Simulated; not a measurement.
# GaP (SC16): the structure under pressure, part 2 of 4

The task, for GaP (SC16): follow the structure under pressure.

DFT PBE, scalar-relativistic, plane waves, PAW. Earlier steps stand in the parts before.

### Step 3. Cell and atoms relaxed at 18 GPa

It takes the final geometry of step 2.

Input file input.yaml:

```yaml
crystal:
  lattice:
    - [6.4756773224, 0.0, 0.0]
    - [0.0, 6.4756773224, 0.0]
    - [0.0, 0.0, 6.4756773224]
  atoms:
    - { symbol: Ga, position: [0.1072681387, 0.1072681387, 0.1072681387] }
    - { symbol: Ga, position: [0.8927318613, 0.8927318613, 0.8927318613] }
    - { symbol: Ga, position: [0.3927318613, 0.8927318613, 0.6072681387] }
    - { symbol: Ga, position: [0.6072681387, 0.1072681387, 0.3927318613] }
    - { symbol: Ga, position: [0.6072681387, 0.3927318613, 0.8927318613] }
    - { symbol: Ga, position: [0.3927318613, 0.6072681387, 0.1072681387] }
    - { symbol: Ga, position: [0.8927318613, 0.6072681387, 0.3927318613] }
    - { symbol: Ga, position: [0.1072681387, 0.3927318613, 0.6072681387] }
    - { symbol: P, position: [0.5978032825, 0.5978032825, 0.5978032825] }
    - { symbol: P, position: [0.4021967175, 0.4021967175, 0.4021967175] }
    - { symbol: P, position: [0.9021967175, 0.4021967175, 0.0978032825] }
    - { symbol: P, position: [0.0978032825, 0.5978032825, 0.9021967175] }
    - { symbol: P, position: [0.0978032825, 0.9021967175, 0.4021967175] }
    - { symbol: P, position: [0.9021967175, 0.0978032825, 0.5978032825] }
    - { symbol: P, position: [0.4021967175, 0.0978032825, 0.9021967175] }
    - { symbol: P, position: [0.5978032825, 0.9021967175, 0.0978032825] }
scf:
  occupations: { method: gaussian, width: 0.03 }
output:
  forces: true
  stress: true
  eigenvalues: true
hamiltonian:
  xc: pbe
basis:
  ecutwfc: 500
kpoints:
  mp_grid: { grid: [6, 6, 6] }
relax:
  f_tol: 0.005
  max_steps: 60
  cell: { stress_tol: 0.05, p_target: 18 }
```

On the command line:

```bash
$ dft run input.yaml --threads 4 --pin off --max-ram 10240MiB --backend cpu --events-out ev --progress --plain --runs-dir out
```

Standard output:

```text
Warning: RAYON_NUM_THREADS=4 ignored (pool sized by the plan → 4); use --threads N
Engine: dft, x86_64-unknown-linux-gnu
Pseudopotentials: kind: paw
Pseudopotential: Ga, paw, valence charge 13, recommended cutoff 420 eV (normal), Ga.paw
Pseudopotential: P, paw, valence charge 5, recommended cutoff 420 eV (normal), P.paw
Functional definition: PBE
  parameter kappa = 0.804
  parameter beta = 0.06672455060314922
  exchange = pbe_x(kappa = kappa, mu = beta*pi^2/3)
  correlation = pbe_c(beta = beta)
Crystal: 16 atoms, lattice volume = 271.554 Å³
Basis set: ecut = 500 eV, 6931 PW (Γ), exchange–correlation on 96×96×96 points (8 copies of the dense FFT grid, shifted against one another)
Bands: 88, of which v1, the nominal top of the filled ones, is band 72 counted from 1 (71 counted from 0)
Symmetry: 24 space group operations
Space group: Pa-3 (ITA 205), of the structure as read, at distance tolerance 6.5e-5 Å
k-points: 24 of 216
Non-local potential: Ga, projectors of the file, l = 0: 2, l = 1: 2, l = 2: 3, l = 3: 1
Non-local potential: P, projectors of the file, l = 0: 2, l = 1: 2, l = 2: 2
PAW form: soft (Blöchl's): semilocal exchange-correlation on the pseudo side does not see the compensation charge
PAW one-centre angular grid: Ga, 590 points (default); XC on 64 Gauss nodes
PAW one-centre angular grid: P, 110 points (default); XC on 64 Gauss nodes
Initial density: superposition of atomic densities (neutral atoms: chi_scale 0, normalization atom), corrected by the library's trained network
Initial wavefunctions: pseudopotential atomic-orbital guess
Functional: x = pbe(κ = 0.804, μ = 0.2195149727645171), c = pbe(β = 0.06672455060314922)
SCF iter   1: F=—  HF=-36309.405538 eV  |F-HF|=—  |Δ(HF+E_count)|=         —  Δρ=3.15e-3  dr2=2.28e-2  ethr=1.77e-3  ⟨swp⟩=7.7  Hψ=9206  notcnv=0  defer=56
preconditioner: auto → Kerker (q_TF=auto, 2.455 Å⁻¹)  [metal: Δε(μ)=0.014 eV  Ē_g=13.737 eV  σ=0.030 eV  W_gap=0.26  n_scr=80 (ndim 8)  ℏωp=27.0 eV  f_vac=0.000  D(μ)=4.54/eV (n_scr^D=26)]
SCF iter   2: F=—  HF=-36309.399388 eV  |F-HF|=—  |Δ(HF+E_count)|=   6.15e-3  Δρ=1.86e-3  dr2=8.55e-3  ethr=1.58e-5  ⟨swp⟩=2.9  Hψ=3696  notcnv=0  defer=222
SCF iter   3: F=—  HF=-36309.398852 eV  |F-HF|=—  |Δ(HF+E_count)|=   5.36e-4  Δρ=3.00e-4  dr2=2.47e-4  ethr=5.94e-6  ⟨swp⟩=2.0  Hψ=2554  notcnv=0  defer=222
SCF iter   4: F=—  HF=-36309.398902 eV  |F-HF|=—  |Δ(HF+E_count)|=   4.98e-5  Δρ=1.77e-4  dr2=5.51e-5  ethr=1.71e-7  ⟨swp⟩=2.0  Hψ=3593  notcnv=0  defer=222
SCF iter   5: F=—  HF=-36309.398993 eV  |F-HF|=—  |Δ(HF+E_count)|=   9.12e-5  Δρ=7.03e-5  dr2=1.48e-5  ethr=3.83e-8  ⟨swp⟩=2.0  Hψ=3597  notcnv=0  defer=222
SCF iter   6: F=—  HF=-36309.398990 eV  |F-HF|=—  |Δ(HF+E_count)|=   3.32e-6  Δρ=2.48e-5  dr2=2.03e-6  ethr=1.03e-8  ⟨swp⟩=2.0  Hψ=3589  notcnv=0  defer=222
SCF iter   7: F=-36309.398990 eV  HF=-36309.398990 eV  |F-HF|=1.31e-8  |Δ(HF+E_count)|=   6.94e-8  Δρ=5.45e-6  dr2=9.98e-8  ethr=6.94e-11  ⟨swp⟩=11.3  Hψ=11687  notcnv=0
SCF 1 converged in 7 iterations: F = -36309.398990 eV  dr2 = 9.98e-8
relax step   1: F+E_penalty+E_count = -36309.39898985 eV  Δ(F+E_penalty+E_count) = +0.000e0 eV  max|allowed force component| = 3.741e-3 eV/Å  Δτ_max = 0.0000 Å  P = +12.014 GPa  Ω = 271.554 Å³  (7 SCF iters, dr2 threshold 1.00e-7 eV, accepted)
Crystal: 16 atoms, lattice volume = 259.786 Å³
Basis set: ecut = 500 eV, 6619 PW (Γ), exchange–correlation on 96×96×96 points (8 copies of the dense FFT grid, shifted against one another)
Initial density: handed on by an earlier stage of this run
Initial wavefunctions: those handed on with the density
iter 1 solved again at ethr=7.17e-6 eV; its pass at ethr=3.10e-3 eV (dr2=1.03e-2 eV) is discarded
SCF iter   1: F=—  HF=-36308.337234 eV  |F-HF|=—  |Δ(HF+E_count)|=         —  Δρ=2.38e-3  dr2=1.06e-2  ethr=7.17e-6  ⟨swp⟩=3.8  Hψ=9926  notcnv=0
preconditioner: auto → Resta (q_TF=auto, 2.473 Å⁻¹)  ε∞=5.0  [insulator: Δε(μ)=0.037 eV  Ē_g=13.871 eV  σ=0.030 eV  W_gap=0.61  n_scr=80 (ndim 8)  ℏωp=27.6 eV  f_vac=0.000  D(μ)=3.07/eV (n_scr^D=18)  ε∞_Penn≈5.0]
SCF iter   2: F=—  HF=-36308.335879 eV  |F-HF|=—  |Δ(HF+E_count)|=   1.35e-3  Δρ=1.30e-3  dr2=3.15e-3  ethr=7.17e-6  ⟨swp⟩=2.0  Hψ=3620  notcnv=0
SCF iter   3: F=—  HF=-36308.335884 eV  |F-HF|=—  |Δ(HF+E_count)|=   4.53e-6  Δρ=4.15e-4  dr2=2.80e-4  ethr=2.19e-6  ⟨swp⟩=2.0  Hψ=3170  notcnv=0
SCF iter   4: F=—  HF=-36308.335750 eV  |F-HF|=—  |Δ(HF+E_count)|=   1.34e-4  Δρ=1.29e-4  dr2=3.58e-5  ethr=1.94e-7  ⟨swp⟩=2.0  Hψ=3840  notcnv=0
SCF iter   5: F=—  HF=-36308.335763 eV  |F-HF|=—  |Δ(HF+E_count)|=   1.25e-5  Δρ=2.77e-5  dr2=2.00e-6  ethr=2.49e-8  ⟨swp⟩=3.0  Hψ=4492  notcnv=0
SCF iter   6: F=-36308.335764 eV  HF=-36308.335764 eV  |F-HF|=3.85e-8  |Δ(HF+E_count)|=   1.28e-6  Δρ=5.61e-6  dr2=5.76e-8  ethr=1.11e-9  ⟨swp⟩=8.0  Hψ=10021  notcnv=0
SCF 2 converged in 6 iterations: F = -36308.335764 eV  dr2 = 5.76e-8
relax step   2: F+E_penalty+E_count = -36308.33576382 eV  Δ(F+E_penalty+E_count) = +1.063e0 eV  max|allowed force component| = 7.202e-2 eV/Å  Δτ_max = 0.0093 Å  P = +17.414 GPa  Ω = 259.786 Å³  energy of the carried Pulay correction = +1.221e-3 eV  (6 SCF iters, dr2 threshold 1.60e-6 eV, accepted)
Crystal: 16 atoms, lattice volume = 257.847 Å³
iter 1 solved again at ethr=8.38e-7 eV; its pass at ethr=3.10e-3 eV (dr2=1.21e-3 eV) is discarded
SCF iter   1: F=—  HF=-36308.129484 eV  |F-HF|=—  |Δ(HF+E_count)|=         —  Δρ=6.80e-4  dr2=1.08e-3  ethr=8.38e-7  ⟨swp⟩=3.0  Hψ=9193  notcnv=0
preconditioner: auto → Kerker (q_TF=auto, 2.476 Å⁻¹)  [metal: Δε(μ)=0.010 eV  Ē_g=13.910 eV  σ=0.030 eV  W_gap=0.19  n_scr=80 (ndim 8)  ℏωp=27.7 eV  f_vac=0.000  D(μ)=4.12/eV (n_scr^D=18)]
SCF iter   2: F=—  HF=-36308.129315 eV  |F-HF|=—  |Δ(HF+E_count)|=   1.69e-4  Δρ=3.82e-4  dr2=3.75e-4  ethr=7.48e-7  ⟨swp⟩=1.0  Hψ=2113  notcnv=0
SCF iter   3: F=—  HF=-36308.129373 eV  |F-HF|=—  |Δ(HF+E_count)|=   5.75e-5  Δρ=8.93e-5  dr2=1.29e-5  ethr=2.61e-7  ⟨swp⟩=2.0  Hψ=3836  notcnv=0
SCF iter   4: F=—  HF=-36308.129362 eV  |F-HF|=—  |Δ(HF+E_count)|=   1.06e-5  Δρ=4.64e-5  dr2=3.07e-6  ethr=8.95e-9  ⟨swp⟩=2.0  Hψ=3840  notcnv=0
SCF iter   5: F=-36308.129362 eV  HF=-36308.129362 eV  |F-HF|=2.15e-9  |Δ(HF+E_count)|=   2.89e-7  Δρ=9.57e-6  dr2=2.94e-7  ethr=5.96e-10  ⟨swp⟩=8.5  Hψ=10296  notcnv=0
SCF 3 converged in 5 iterations: F = -36308.129362 eV  dr2 = 2.94e-7
relax step   3: F+E_penalty+E_count = -36308.12936247 eV  Δ(F+E_penalty+E_count) = +2.064e-1 eV  max|allowed force component| = 5.855e-2 eV/Å  Δτ_max = 0.0065 Å  P = +18.260 GPa  Ω = 257.847 Å³  energy of the carried Pulay correction = +1.427e-3 eV  (5 SCF iters, dr2 threshold 8.58e-7 eV, accepted)
[... 9 lines left out ...]
relax step   4: F+E_penalty+E_count = -36308.13772858 eV  Δ(F+E_penalty+E_count) = -8.366e-3 eV  max|allowed force component| = 1.036e-2 eV/Å  Δτ_max = 0.0081 Å  P = +17.923 GPa  Ω = 257.867 Å³  energy of the carried Pulay correction = +1.425e-3 eV  (5 SCF iters, dr2 threshold 2.14e-7 eV, accepted)
[... 10 lines left out ...]
relax step   5: F+E_penalty+E_count = -36308.11261448 eV  Δ(F+E_penalty+E_count) = +2.511e-2 eV  max|allowed force component| = 3.246e-3 eV/Å  Δτ_max = 0.0023 Å  P = +18.007 GPa  Ω = 257.641 Å³  energy of the carried Pulay correction = +1.449e-3 eV  (6 SCF iters, dr2 threshold 1.49e-8 eV, accepted)
Initial wavefunctions: pseudopotential atomic-orbital guess (no wavefunctions were taken with the density)
iter 1 solved again at ethr=1.31e-7 eV; its pass at ethr=3.10e-3 eV (dr2=1.89e-4 eV) is discarded
SCF iter   1: F=—  HF=-36308.111272 eV  |F-HF|=—  |Δ(HF+E_count)|=         —  Δρ=3.73e-5  dr2=1.02e-6  ethr=1.31e-7  ⟨swp⟩=4.6  Hψ=15982  notcnv=0
preconditioner: auto → Resta (q_TF=auto, 2.476 Å⁻¹)  ε∞=5.0  [insulator: Δε(μ)=0.031 eV  Ē_g=13.913 eV  σ=0.030 eV  W_gap=0.54  n_scr=80 (ndim 8)  ℏωp=27.8 eV  f_vac=0.000  D(μ)=3.35/eV (n_scr^D=18)  ε∞_Penn≈5.0]
SCF iter   2: F=—  HF=-36308.111401 eV  |F-HF|=—  |Δ(HF+E_count)|=   1.28e-4  Δρ=3.06e-5  dr2=9.45e-7  ethr=7.08e-10  ⟨swp⟩=2.9  Hψ=3991  notcnv=0
SCF iter   3: F=—  HF=-36308.111401 eV  |F-HF|=—  |Δ(HF+E_count)|=   2.65e-7  Δρ=3.74e-6  dr2=1.21e-8  ethr=6.56e-10  ⟨swp⟩=2.0  Hψ=3829  notcnv=0
SCF iter   4: F=—  HF=-36308.111401 eV  |F-HF|=—  |Δ(HF+E_count)|=   1.10e-7  Δρ=9.63e-7  dr2=1.14e-9  ethr=8.38e-12  ⟨swp⟩=3.0  Hψ=4086  notcnv=0
SCF iter   5: F=—  HF=-36308.111401 eV  |F-HF|=—  |Δ(HF+E_count)|=   6.40e-9  Δρ=2.76e-7  dr2=7.93e-11  ethr=1.00e-12  ⟨swp⟩=8.0  Hψ=10568  notcnv=0
SCF iter   6: F=-36308.111401 eV  HF=-36308.111401 eV  |F-HF|=7.28e-12  |Δ(HF+E_count)|=  1.02e-10  Δρ=8.70e-8  dr2=6.71e-12  ethr=1.00e-12  ⟨swp⟩=4.0  Hψ=6358  notcnv=0
SCF 6 converged in 6 iterations: F = -36308.111401 eV  dr2 = 6.71e-12
relax step   6: F+E_penalty+E_count = -36308.11140087 eV  Δ(F+E_penalty+E_count) = +1.214e-3 eV  max|allowed force component| = 3.235e-3 eV/Å  Δτ_max = 0.0000 Å  P = +18.001 GPa  Ω = 257.641 Å³  stress off target by 1.40e-3 GPa  SCF on the basis re-selected at this cell (its energy is not comparable with the rows above)  (6 SCF iters)
basis re-selected at this cell: Δ(F+E_penalty+E_count) = +1.214e-3 eV, ΔP = -0.006 GPa vs the last step (what re-selecting the basis moved, of the pressure what is left beyond the Pulay correction that the steps carried, after the strain that the cell walked since its last selection, with what the two solves' SCF thresholds leave and, on support functions, any second-order correction that the steps lacked; it is no measure of the basis error at this ecutwfc). This SCF's stress stands 1.40e-3 GPa from its target on what of the cell is left free (relax.cell.stress_tol is 5.00e-2 GPa) and its largest allowed force component is 3.24e-3 eV/Å (relax.f_tol is 5.00e-3 eV/Å): within both
SCF converged after 6 iterations
Free energy (F): -36308.111401 eV
Harris-Foulkes:  -36308.111401 eV  (|F-HF|=7.28e-12)
Internal energy: -36308.109894 eV  (E = F + TS)
E sigma→0 (E₀):  -36308.110647 eV
Entropy (-TS):   -0.001507 eV (-0.094 meV/atom)
Fermi energy:    10.979778 eV
--- Per-component energies (eV) ---
  E_band       = -57.110490
  E_kinetic    = 1526.088430
  E_local      = -16045.600109  (includes V_loc(G=0)·N_el)
  E_nonlocal   = 3660.275801
  E_hartree    = 7550.007589
  E_xc         = -1065.551354
  E_vxc        = -977.737917  (∫ρ·V_xc dr)
  E_paw        = -20448.680787  (= ΣΔE_a)
  E_vpaw       = -3320.151413  (= ΣTr[D̂ρ^β])
  E_aug_tail   = -0.000314  (compensation charges beyond the density's cutoff)
  E_ewald      = -11484.649150
  E_smearing   = -0.001507  (= −TS)
  E_closure    = -0.000000  (closes the sum)
  Σ components = -36308.111401   (vs F -36308.111401, Δ=0.00e0)
--- Forces (eV/Å), atoms counted from 1 ---
  atom   1  Ga    -0.00240652    -0.00240652    -0.00240652
  atom   2  Ga     0.00240652     0.00240652     0.00240652
  atom   3  Ga     0.00240652     0.00240652    -0.00240652
  atom   4  Ga    -0.00240652    -0.00240652     0.00240652
  atom   5  Ga    -0.00240652     0.00240652     0.00240652
  atom   6  Ga     0.00240652    -0.00240652    -0.00240652
  atom   7  Ga     0.00240652    -0.00240652     0.00240652
  atom   8  Ga    -0.00240652     0.00240652    -0.00240652
  atom   9  P      0.00323536     0.00323536     0.00323536
  atom  10  P     -0.00323536    -0.00323536    -0.00323536
  atom  11  P     -0.00323536    -0.00323536     0.00323536
  atom  12  P      0.00323536     0.00323536    -0.00323536
  atom  13  P      0.00323536    -0.00323536    -0.00323536
  atom  14  P     -0.00323536     0.00323536     0.00323536
  atom  15  P     -0.00323536     0.00323536    -0.00323536
  atom  16  P      0.00323536    -0.00323536     0.00323536
  max |Σ_I F_I| component: 9.11e-18 eV/Å
--- Stress (GPa, compression-positive) ---
       18.001402      -0.000000       0.000000
       -0.000000      18.001402      -0.000000
        0.000000      -0.000000      18.001402
  P = ⅓ Tr σ = 18.0014 GPa (180.014 kbar)
--- Band table (eV; the first three rows and the last of 24) ---
  k-point 0: bands = ["-4.7694", "-4.6600", "-4.6600", "-4.6600", "-4.5111", "-4.5111", "-4.5111", "-4.4515", "-4.4515", "-4.4515", "-4.4062", "-4.4062", "-4.4062", "-4.3957", "-4.3957", "-4.3957", "-4.3753", "-4.3753", "-4.3541", "-4.3541", "-4.3427", "-4.3427", "-4.3427", "-4.3273", "-4.3273", "-4.3270", "-4.3270", "-4.3270", "-4.2443", "-4.1625", "-4.1625", "-4.1625", "-4.1374", "-4.1374", "-4.1374", "-4.1369", "-4.1369", "-4.1178", "-4.1178", "-4.1178", "-3.9208", "-1.9537", "-1.9537", "-1.9537", "0.1304", "0.1304", "0.1304", "0.7201", "2.9399", "2.9399", "2.9399", "3.5474", "3.5474", "3.5474", "4.6504", "5.0030", "5.0030", "5.6465", "5.6465", "5.6465", "6.3823", "6.3823", "6.3823", "7.6904", "7.6904", "7.6904", "8.8119", "8.8119", "10.1042", "10.3485", "11.4544", "11.4544", "11.4544", "13.4275", "13.4275", "13.4275", "13.5577", "13.5577", "13.5577", "14.0388", "14.0388", "14.0388", "14.0811", "14.5410", "14.5410", "14.5410", "14.7800", "15.2012"]
  k-point 1: bands = ["-4.7534", "-4.6617", "-4.6543", "-4.6508", "-4.5227", "-4.5170", "-4.5090", "-4.4574", "-4.4528", "-4.4452", "-4.4180", "-4.4060", "-4.4041", "-4.3952", "-4.3916", "-4.3891", "-4.3764", "-4.3698", "-4.3584", "-4.3543", "-4.3446", "-4.3436", "-4.3419", "-4.3316", "-4.3307", "-4.3276", "-4.3276", "-4.3275", "-4.2317", "-4.1642", "-4.1630", "-4.1600", "-4.1419", "-4.1386", "-4.1381", "-4.1378", "-4.1377", "-4.1233", "-4.1231", "-4.1161", "-3.8391", "-2.2138", "-1.9295", "-1.9289", "0.1585", "0.1932", "0.3122", "0.6437", "2.4686", "2.7159", "3.1214", "3.3528", "3.5543", "4.1864", "4.3636", "4.7365", "5.4036", "5.7369", "6.0030", "6.0998", "6.1359", "6.1429", "6.7537", "7.4585", "7.9720", "8.0166", "8.3226", "8.8330", "10.2448", "10.4591", "10.8359", "11.1176", "11.2664", "12.5736", "13.0230", "13.3144", "13.4410", "13.4990", "13.8072", "13.8456", "13.8918", "14.0796", "14.3727", "14.4657", "14.7414", "14.8422", "15.0408", "15.0593"]
  k-point 2: bands = ["-4.7187", "-4.6692", "-4.6382", "-4.6287", "-4.5488", "-4.5355", "-4.5019", "-4.4720", "-4.4526", "-4.4349", "-4.4279", "-4.3996", "-4.3979", "-4.3953", "-4.3815", "-4.3806", "-4.3784", "-4.3725", "-4.3659", "-4.3603", "-4.3488", "-4.3463", "-4.3414", "-4.3377", "-4.3358", "-4.3293", "-4.3280", "-4.3280", "-4.2054", "-4.1666", "-4.1659", "-4.1550", "-4.1540", "-4.1420", "-4.1400", "-4.1391", "-4.1389", "-4.1350", "-4.1204", "-4.1142", "-3.6070", "-2.7300", "-1.8778", "-1.8767", "0.2257", "0.3568", "0.4734", "0.5417", "2.0849", "2.3260", "3.0641", "3.4185", "3.6578", "4.0765", "4.6041", "4.8441", "5.6620", "5.7954", "6.1489", "6.3003", "6.6416", "6.8072", "7.1505", "7.3009", "7.3101", "8.0929", "8.5179", "8.8649", "9.7384", "10.3279", "10.5627", "10.9394", "11.3004", "11.5145", "12.3347", "12.4941", "13.1103", "13.3683", "13.4488", "13.7997", "14.0874", "14.1140", "14.2972", "14.6695", "14.6965", "14.8829", "15.3842", "15.7003"]
  k-point 23: bands = ["-4.5748", "-4.5748", "-4.5748", "-4.5748", "-4.5646", "-4.5646", "-4.5646", "-4.5646", "-4.4568", "-4.4568", "-4.4568", "-4.4568", "-4.4007", "-4.4007", "-4.4007", "-4.4007", "-4.3886", "-4.3886", "-4.3886", "-4.3886", "-4.3348", "-4.3348", "-4.3348", "-4.3348", "-4.3190", "-4.3190", "-4.3190", "-4.3190", "-4.1592", "-4.1592", "-4.1592", "-4.1592", "-4.1445", "-4.1445", "-4.1445", "-4.1445", "-4.1423", "-4.1423", "-4.1423", "-4.1423", "-2.4196", "-2.4196", "-2.4196", "-2.4196", "-0.4923", "-0.4923", "-0.4923", "-0.4923", "3.7800", "3.7800", "3.7800", "3.7800", "5.2911", "5.2911", "5.2911", "5.2911", "6.1546", "6.1546", "6.1546", "6.1546", "6.6552", "6.6552", "6.6552", "6.6552", "7.5898", "7.5898", "7.5898", "7.5898", "8.7640", "8.7640", "8.7640", "8.7640", "12.8463", "12.8463", "12.8463", "12.8463", "13.1035", "13.1035", "13.1035", "13.1035", "14.4467", "14.4467", "14.4467", "14.4467", "14.8107", "14.8107", "14.8107", "14.8107"]
--- Relaxed structure (5 steps of the walk, 5 accepted, 1 SCFs on fresh bases) ---
  F+E_penalty+E_count = -36308.11140087 eV   max|allowed force component| = 3.235e-3 eV/Å   (the final SCF, on the basis selected at the relaxed cell)
  cell:  # Å, volume = 257.6413 Å³
    - [6.363145252962569, -2.670622856216967e-32, 0.0]
    - [-2.670622856216967e-32, 6.363145252962569, -1.3363823550460978e-51]
    - [0.0, 0.0, 6.363145252962569]
  atoms:
    - { symbol: Ga, position: [0.10931590245553426, 0.10931590245553426, 0.10931590245553426] }
    - { symbol: Ga, position: [0.8906840975444656, 0.8906840975444656, 0.8906840975444656] }
    - { symbol: Ga, position: [0.3906840975444658, 0.8906840975444656, 0.6093159024555341] }
    - { symbol: Ga, position: [0.6093159024555341, 0.10931590245553426, 0.3906840975444658] }
    - { symbol: Ga, position: [0.6093159024555341, 0.3906840975444658, 0.8906840975444656] }
    - { symbol: Ga, position: [0.3906840975444658, 0.6093159024555341, 0.10931590245553426] }
    - { symbol: Ga, position: [0.8906840975444656, 0.6093159024555341, 0.3906840975444658] }
    - { symbol: Ga, position: [0.10931590245553426, 0.3906840975444658, 0.6093159024555341] }
    - { symbol: P, position: [0.5997808283267287, 0.5997808283267287, 0.5997808283267287] }
    - { symbol: P, position: [0.40021917167327137, 0.40021917167327137, 0.40021917167327137] }
    - { symbol: P, position: [0.9002191716732713, 0.40021917167327137, 0.09978082832672867] }
    - { symbol: P, position: [0.09978082832672867, 0.5997808283267287, 0.9002191716732713] }
    - { symbol: P, position: [0.09978082832672867, 0.9002191716732713, 0.40021917167327137] }
    - { symbol: P, position: [0.9002191716732713, 0.09978082832672867, 0.5997808283267287] }
    - { symbol: P, position: [0.40021917167327137, 0.09978082832672867, 0.9002191716732713] }
    - { symbol: P, position: [0.5997808283267287, 0.9002191716732713, 0.09978082832672867] }
```

It took 1.9 min on 4 threads of Intel Xeon at 2.70GHz, shared host; peak memory 1.4 GiB.

The steps of the relaxation:

| step | energy from step 1 (eV/cell) | largest force component (eV/Å) | pressure (GPa) | volume (Å³) |
| --- | --- | --- | --- | --- |
| 1 | 0.0000 | 0.0037 | 12.01 | 271.55 |
| 2 | 1.0632 | 0.0720 | 17.41 | 259.79 |
| 3 | 1.2696 | 0.0586 | 18.26 | 257.85 |
| 4 | 1.2613 | 0.0104 | 17.92 | 257.87 |
| 5 | 1.2864 | 0.0032 | 18.01 | 257.64 |
| 6 | 1.2876 | 0.0032 | 18.00 | 257.64 |

Step 1 is the start. Step 6 repeats the geometry before it on a plane-wave basis chosen anew for that cell, so its energy need not be comparable with the rows above.

«Before» is this run's own start.

|  | before | after | change |
| --- | --- | --- | --- |
| a (Å) | 6.476 | 6.363 | -1.7 % |
| b (Å) | 6.476 | 6.363 | -1.7 % |
| c (Å) | 6.476 | 6.363 | -1.7 % |
| volume (Å³/atom) | 16.97 | 16.10 | -5.1 % |
| shortest distance (Å) | 2.194 | 2.199 | +0.2 % |
| space group (0.01 Å) | Pa-3 | Pa-3 | same |

Forces and stress were held to the start's 24 operations: a distortion of lower symmetry was not tested.

[end of part 2 of 4]
